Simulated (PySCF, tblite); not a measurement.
**C6H9ClF2Ge: geometry, infrared bands and NMR shifts**

What infrared bands and NMR shifts should C6H9ClF2Ge (`C=[C]1CC[C@@H](C(F)F)[Ge@H]1[Cl]`) show?

Computed with tblite 0.8.0 and PySCF 2.14.0, with density-fitted response routines of our own, on a single molecule in the gas phase. Atoms are numbered from 0 throughout.

**1. The starting structure**

19 atoms, charge 0, multiplicity 1; geometry from: force field or distance geometry start.

Bonds of the start (Å): C0–C1 1.35, C1–C2 1.48, C2–C3 1.55, C3–C4 1.55, C4–C5 1.53, C5–F6 1.38, C5–F7 1.37, C4–Ge8 1.94, Ge8–Cl9 2.17, Ge8–C1 1.89, C0–H10 1.08, C0–H11 1.08, C2–H12 1.10, C2–H13 1.12, C3–H14 1.10, C3–H15 1.12, C4–H16 1.12, C5–H17 1.12, Ge8–H18 1.56.

**2. Relaxing the molecule with GFN2-xTB**

The job: settings as JSON, then the geometry in Å.

```
{"job": {"kind": "relax", "xc": "GFN2-xTB", "basis": "xTB"}, "charge": 0, "multiplicity": 1}
C      2.873600    -0.085200     0.380100
C      1.560400     0.016600     0.083700
C      1.029900    -0.007900    -1.297600
C     -0.505000    -0.214200    -1.238400
C     -1.096400     0.469800     0.020700
C     -2.460800    -0.105800     0.411400
F     -2.933800     0.554600     1.529900
F     -3.353300     0.066000    -0.615800
Ge     0.232100     0.245700     1.413800
Cl    -0.048500    -1.577100     2.551800
H      3.595600    -0.198800    -0.412500
H      3.200800    -0.049100     1.412800
H      1.482100    -0.820800    -1.882100
H      1.247600     0.968300    -1.791300
H     -0.991100     0.171800    -2.151600
H     -0.698900    -1.315400    -1.159900
H     -1.197700     1.562500    -0.188700
H     -2.369600    -1.194000     0.642200
H      0.423200     1.522200     2.284000
```

Started as:

```sh
> OMP_NUM_THREADS=1 python probes_run.py task.json out
```

One launch serves the whole session: the jobs run in the order shown.

Output:

```text
step      E/eV     max force
  0    -908.54003    2.838
  1    -908.67834    2.250
  2    -908.74448    0.451
  3    -908.76599    0.420
  4    -908.79246    0.287
  5    -908.80483    0.257
  6    -908.82249    0.337
  7    -908.83696    0.339
  8    -908.85005    0.237
  9    -908.85704    0.142
 10    -908.86080    0.128
 11    -908.86339    0.136
 12    -908.86605    0.126
 13    -908.86881    0.129
 14    -908.87175    0.112
 15    -908.87468    0.134
 16    -908.87747    0.128
 17    -908.88016    0.116
 18    -908.88303    0.123
 19    -908.88618    0.131
 20    -908.88960    0.140
 21    -908.89324    0.137
 22    -908.89678    0.151
 23    -908.89968    0.148
 24    -908.90163    0.080
 25    -908.90294    0.081
 26    -908.90419    0.092
 27    -908.90570    0.141
 28    -908.90738    0.138
 29    -908.90902    0.101
 30    -908.91059    0.102
 31    -908.91218    0.108
 32    -908.91370    0.135
 33    -908.91486    0.106
 34    -908.91565    0.062
 35    -908.91639    0.063
 36    -908.91721    0.077
 37    -908.91794    0.085
 38    -908.91847    0.059
 39    -908.91892    0.060
 40    -908.91940    0.085
 41    -908.91989    0.074
 42    -908.92027    0.045
 43    -908.92052    0.043
 44    -908.92072    0.042
 45    -908.92092    0.043
 46    -908.92106    0.027
 47    -908.92115    0.019
 48    -908.92121    0.021
 49    -908.92129    0.030
 50    -908.92135    0.028
 51    -908.92139    0.014
 52    -908.92142    0.011
 53    -908.92144    0.013
 54    -908.92146    0.022
 55    -908.92150    0.024
 56    -908.92153    0.018
 57    -908.92157    0.014
 58    -908.92162    0.018
 59    -908.92169    0.027
 60    -908.92178    0.033
 61    -908.92186    0.026
 62    -908.92193    0.023
 63    -908.92200    0.020
 64    -908.92207    0.026
 65    -908.92212    0.024
 66    -908.92217    0.017
 67    -908.92221    0.017
 68    -908.92227    0.020
 69    -908.92233    0.027
 70    -908.92240    0.028
 71    -908.92248    0.023
 72    -908.92256    0.025
 73    -908.92263    0.029
 74    -908.92270    0.030
 75    -908.92276    0.021
 76    -908.92282    0.020
 77    -908.92289    0.020
 78    -908.92296    0.024
 79    -908.92303    0.023
 80    -908.92309    0.018
 81    -908.92315    0.017
 82    -908.92320    0.019
 83    -908.92324    0.019
 84    -908.92328    0.016
 85    -908.92332    0.018
 86    -908.92335    0.018
 87    -908.92339    0.020
 88    -908.92341    0.015
 89    -908.92342    0.008
```

Relaxation path: (not every step is listed)

| step | energy from step 0 (eV) | largest force (eV/Å) |
| --- | --- | --- |
| 0 | 0.0000 | 2.8378 |
| 1 | -0.1383 | 2.2498 |
| 2 | -0.2044 | 0.4512 |
| 3 | -0.2260 | 0.4204 |
| 4 | -0.2524 | 0.2865 |
| 5 | -0.2648 | 0.2570 |
| 6 | -0.2825 | 0.3371 |
| 7 | -0.2969 | 0.3387 |
| 8 | -0.3100 | 0.2374 |
| 15 | -0.3347 | 0.1337 |
| 22 | -0.3568 | 0.1510 |
| 29 | -0.3690 | 0.1013 |
| 36 | -0.3772 | 0.0768 |
| 43 | -0.3805 | 0.0430 |
| 50 | -0.3813 | 0.0278 |
| 57 | -0.3815 | 0.0142 |
| 64 | -0.3820 | 0.0255 |
| 71 | -0.3824 | 0.0229 |
| 78 | -0.3829 | 0.0244 |
| 84 | -0.3832 | 0.0163 |
| 85 | -0.3833 | 0.0177 |
| 86 | -0.3833 | 0.0176 |
| 87 | -0.3834 | 0.0201 |
| 88 | -0.3834 | 0.0149 |
| 89 | -0.3834 | 0.0081 |

Distances of close pairs at the start and the end, largest changes first:

| bond | before (Å) | after (Å) | change (Å) |
| --- | --- | --- | --- |
| C1–Ge8 | 1.894 | 1.985 | +0.091 |
| C4–Ge8 | 1.938 | 2.013 | +0.075 |
| Ge8–Cl9 | 2.167 | 2.110 | -0.057 |
| Ge8–H18 | 1.557 | 1.522 | -0.034 |
| C4–C5 | 1.532 | 1.501 | -0.030 |
| C0–C1 | 1.350 | 1.322 | -0.028 |
| C3–H15 | 1.121 | 1.095 | -0.026 |
| C1–C2 | 1.480 | 1.505 | +0.025 |

The final coordinates are the input of the step that follows.

**3. Vibrational analysis with GFN2-xTB**

The job: settings as JSON, then the geometry in Å.

```
{"job": {"kind": "ir", "xc": "GFN2-xTB", "basis": "xTB"}, "charge": 0, "multiplicity": 1}
C      2.917042    -0.239498     0.316025
C      1.644539     0.043955     0.097221
C      1.013768     0.143433    -1.265125
C     -0.451879    -0.299395    -1.186161
C     -1.133281     0.461271    -0.050407
C     -2.461528    -0.109856     0.353881
F     -2.855543     0.457604     1.530859
F     -3.440479     0.177184    -0.541853
Ge     0.215977     0.352864     1.439670
Cl    -0.094361    -1.348938     2.647241
H      3.611425    -0.424063    -0.490875
H      3.317893    -0.296739     1.314619
H      1.559482    -0.457566    -1.993242
H      1.051717     1.186726    -1.593293
H     -0.958404    -0.129611    -2.138045
H     -0.487662    -1.371724    -0.969393
H     -1.295459     1.502717    -0.340038
H     -2.451997    -1.199971     0.498191
H      0.288947     1.560856     2.363261
```

Output:

```text
mode    cm-1     km/mol
  1      44.6      0.31
  2      59.3      2.53
  3      74.5      1.31
  4      92.5      1.28
  5     128.7      2.30
  6     170.2      1.02
  7     241.9     10.88
  8     285.9      4.26
  9     310.3     12.46
 10     330.7      2.48
 11     363.8     13.18
 12     379.4     47.81
 13     438.3      5.79
 14     495.9     57.86
 15     510.7     28.39
 16     525.8      3.64
 17     575.3     49.02
 18     621.1     87.27
 19     655.0    107.19
 20     690.5     42.25
 21     854.1      6.55
 22     907.3     13.60
 23     911.4     18.57
 24     969.9      3.77
 25     992.7    151.59
 26    1011.6     82.57
 27    1034.1     25.90
 28    1075.6     12.45
 29    1099.8     77.65
 30    1127.3     19.68
 31    1144.5     28.12
 32    1174.4      6.79
 33    1207.6      0.87
 34    1247.0      5.15
 35    1264.4      8.86
 36    1299.8      2.63
 37    1315.2     20.50
 38    1338.2     34.57
 39    1407.3      0.72
 40    1460.0      4.12
 41    1488.4      3.53
 42    1691.2      2.59
 43    1827.5    354.87
 44    2896.5     33.68
 45    2938.4      2.15
 46    2946.5      6.47
 47    2951.8     91.04
 48    2980.8     30.58
 49    2991.7     44.66
 50    3062.5     35.48
 51    3103.1     24.89
```

The strongest bands and the atoms that carry them (share of the mass-weighted mode):

| cm⁻¹ | km/mol | atoms |
| --- | --- | --- |
| 496 | 57.9 | C2 14 %, C1 13 %, H18 12 % |
| 621 | 87.3 | H18 63 % |
| 655 | 107.2 | C4 27 %, H18 24 % |
| 993 | 151.6 | C5 55 %, F6 19 % |
| 1012 | 82.6 | C5 36 %, F7 20 %, C4 17 % |
| 1100 | 77.7 | C5 19 %, H16 15 %, C4 13 % |
| 1828 | 354.9 | H18 98 % |
| 2952 | 91.0 | H16 43 %, H15 37 %, H13 12 % |

**4. NMR shieldings: PBE0/pcSseg-1**

Settings changed since step 3:

```diff
@@ -1,2 +1,2 @@
-{"job": {"kind": "ir", "xc": "GFN2-xTB", "basis": "xTB"}, "charge": 0, "multiplicity": 1}
+{"job": {"kind": "nmr", "xc": "PBE0", "basis": "pcSseg-1"}, "charge": 0, "multiplicity": 1}
 C      2.917042    -0.239498     0.316025
```

With the program's defaults for keys left out, this is: GIAO PBE0/pcSseg-1 NMR shielding, non-relativistic, gas phase.

Output:

```text
coarse grid: 77664 points
cycle   1  E = -2969.6524286016  dE =  6.697e-01  |g| = 1.150e+00  |ddm| = 4.148e+00
cycle   2  E = -2969.5400069260  dE =  1.124e-01  |g| = 1.410e+00  |ddm| = 1.540e+00
cycle   3  E = -2969.8071620491  dE = -2.672e-01  |g| = 1.243e-01  |ddm| = 9.890e-01
cycle   4  E = -2969.8091943891  dE = -2.032e-03  |g| = 6.315e-02  |ddm| = 1.297e-01
cycle   5  E = -2969.8098440452  dE = -6.497e-04  |g| = 1.089e-02  |ddm| = 5.276e-02
cycle   6  E = -2969.8098683255  dE = -2.428e-05  |g| = 4.839e-03  |ddm| = 1.431e-02
cycle   7  E = -2969.8098735514  dE = -5.226e-06  |g| = 1.408e-03  |ddm| = 4.666e-03
final grid: 163592 points
cycle   8  E = -2969.8098689187  dE =  7.755e-07  |g| = 2.347e-03  |ddm| = 4.496e-03
cycle   9  E = -2969.8098658243  dE =  3.094e-06  |g| = 4.231e-03  |ddm| = 5.622e-03
cycle  10  E = -2969.8098702909  dE = -4.467e-06  |g| = 2.660e-04  |ddm| = 3.594e-03
cycle  11  E = -2969.8098703078  dE = -1.690e-08  |g| = 4.887e-05  |ddm| = 2.827e-04
cycle  12  E = -2969.8098703081  dE = -3.647e-10  |g| = 4.889e-06  |ddm| = 3.848e-05
converged SCF energy = -2969.8098703081

GIAO shielding tensors (ppm)
atom      isotropic    diamagn.    paramagn.     s11        s22        s33       span
  0 C       53.119     249.932    -196.812    -62.883     65.350    156.891    219.774
  1 C       25.850     265.036    -239.187    -78.117     14.837    140.829    218.946
  2 C      144.705     246.512    -101.807    123.261    148.837    162.017     38.757
  3 C      156.755     248.440     -91.685    139.968    163.093    167.205     27.237
  4 C      141.009     253.018    -112.009    117.014    145.065    160.949     43.935
  5 C       60.418     241.778    -181.360     37.819     68.822     74.612     36.793
  6 F      286.162     472.267    -186.105    163.616    332.018    362.851    199.234
  7 F      303.801     469.763    -165.962    214.622    330.561    366.219    151.596
  8 Ge    1312.511    2754.509   -1441.998   1215.720   1339.893   1381.920    166.200
  9 Cl    1005.342    1148.968    -143.626    946.018   1019.136   1050.872    104.854
 10 H       25.252      29.488      -4.236     21.891     23.973     29.893      8.002
 11 H       25.718      29.595      -3.877     21.824     23.317     32.013     10.189
 12 H       29.035      31.035      -2.000     24.383     27.509     35.212     10.829
 13 H       29.388      30.456      -1.068     24.968     27.550     35.646     10.678
 14 H       29.527      30.410      -0.883     23.438     28.267     36.876     13.439
 15 H       30.171      31.746      -1.575     26.831     28.500     35.182      8.351
 16 H       29.651      31.783      -2.132     26.733     27.951     34.269      7.535
 17 H       25.507      28.469      -2.961     22.805     26.268     27.448      4.644
 18 H       25.601      27.949      -2.347     18.894     20.350     37.560     18.665
```

Wall time 2.8 min (1 thread of Intel Xeon at 2.50GHz, shared host); peak memory 1.1 GiB.

The references, computed at this level on geometries of the same kind, shield at (ppm): 1H TMS 31.72, 13C TMS 186.9, 19F CFCl3 170.9, 73Ge GeMe4 1331, 35Cl HCl 950. Their shielding less the atom's gives the shift. The references are single molecules in the gas phase, so shifts against H2O, NH3, PH3, H3PO4 or CFCl3 are not on the usual liquid scales and can be off by tens of ppm.

| atoms | environment | σ (ppm) | δ (ppm) |
| --- | --- | --- | --- |
| C1 | fully substituted alkene carbon | 25.8 | 161.1 |
| C0 | terminal =CH2 carbon | 53.1 | 133.8 |
| C5 | sp3 CH bonded to 2 F | 60.4 | 126.5 |
| C4 | sp3 CH bonded to Ge | 141.0 | 45.9 |
| C2 | allylic sp3 CH2 | 144.7 | 42.2 |
| C3 | sp3 CH2 in a ring | 156.8 | 30.2 |
| H10 | hydrogen on a terminal =CH2 carbon | 25.25 | 6.46 |
| H17 | hydrogen on an sp3 CH bonded to 2 F | 25.51 | 6.21 |
| H18 | hydrogen on a germanium bonded to 2 C, Cl, in a 5-membered ring | 25.60 | 6.12 |
| H11 | hydrogen on a terminal =CH2 carbon | 25.72 | 6.00 |
| H12 | hydrogen on an allylic sp3 CH2 | 29.03 | 2.68 |
| H13 | hydrogen on an allylic sp3 CH2 | 29.39 | 2.33 |
| H14 | hydrogen on an sp3 CH2 in a ring | 29.53 | 2.19 |
| H16 | hydrogen on an sp3 CH bonded to Ge | 29.65 | 2.07 |
| H15 | hydrogen on an sp3 CH2 in a ring | 30.17 | 1.55 |
| F6 | fluorine of a CF2 group | 286.2 | -115.2 |
| F7 | fluorine of a CF2 group | 303.8 | -132.9 |
| Ge8 | germanium bonded to 2 C, Cl, H, in a 5-membered ring | 1313 | 18 |
| Cl9 | chlorine bonded to Ge | 1005 | -56 |

Charges from the same density, by scheme (e):

| atoms | Mulliken | IAO | Hirshfeld | ESP fit |
| --- | --- | --- | --- | --- |
| C0 | -0.06 | -0.29 | -0.10 | -0.57 |
| C1 | -0.65 | -0.22 | -0.08 | 0.13 |
| C2 | -0.09 | -0.26 | -0.07 | -0.16 |
| C3 | -0.16 | -0.26 | -0.07 | -0.13 |
| C4 | -0.65 | -0.38 | -0.12 | -0.17 |
| C5 | 0.64 | 0.45 | 0.14 | 0.28 |
| F6 | -0.31 | -0.31 | -0.11 | -0.20 |
| F7 | -0.31 | -0.31 | -0.11 | -0.22 |
| Ge8 | 0.87 | 0.78 | 0.38 | 0.16 |
| Cl9 | -0.33 | -0.30 | -0.15 | -0.17 |

Mayer bond orders: C0–C1 2.02, C1–C2 0.99, C2–C3 1.04, C3–C4 0.96, C4–C5 0.99, C5–F6 0.93, C5–F7 0.95, C4–Ge8 0.85, Ge8–Cl9 0.96, Ge8–C1 0.81.

Ring of atoms C1, C2, C3, C4, Ge8: NICS(0) -3.2, NICS(1) -3.3, NICS(1)zz -0.4 ppm (means of both faces).

**5. Outcome**

| quantity | value |
| --- | --- |
| strongest single infrared mode (GFN2-xTB) | 1828 cm⁻¹, 355 km/mol |
| zero-point energy (GFN2-xTB) | 83.9 kcal/mol |
| 13C shifts against TMS (PBE0/pcSseg-1) | 161.1, 133.8, 126.5, 45.9, 42.2, 30.2 ppm |
| 1H shifts against TMS (PBE0/pcSseg-1) | 6.46, 6.21, 6.12, 6.00, 2.68, 2.33, 2.19, 2.07, 1.55 ppm |
| 19F shifts against CFCl3 (PBE0/pcSseg-1) | -115.2, -132.9 ppm |
| 73Ge shifts against GeMe4 (PBE0/pcSseg-1) | 18 ppm |
| 35Cl shifts against HCl (PBE0/pcSseg-1) | -56 ppm |

In words: The optimisation took 89 steps and gained 0.383 eV; among the close pairs (by a distance rule), C1–Ge8 changed most, from 1.894 to 1.985 Å. All 51 modes are real, so the xTB geometry is a minimum. The strongest single mode, at 1828 cm⁻¹, moves mainly H18. GFN2-xTB is a fitted tight-binding method: band positions and strengths are rough. Its intensities can rank the bands wrongly. C1 (fully substituted alkene carbon) lies farthest downfield among carbon, at 161.1 ppm; the olefinic region. Spin-orbit coupling is left out, which matters for shieldings and couplings at and beside the heavy atoms.
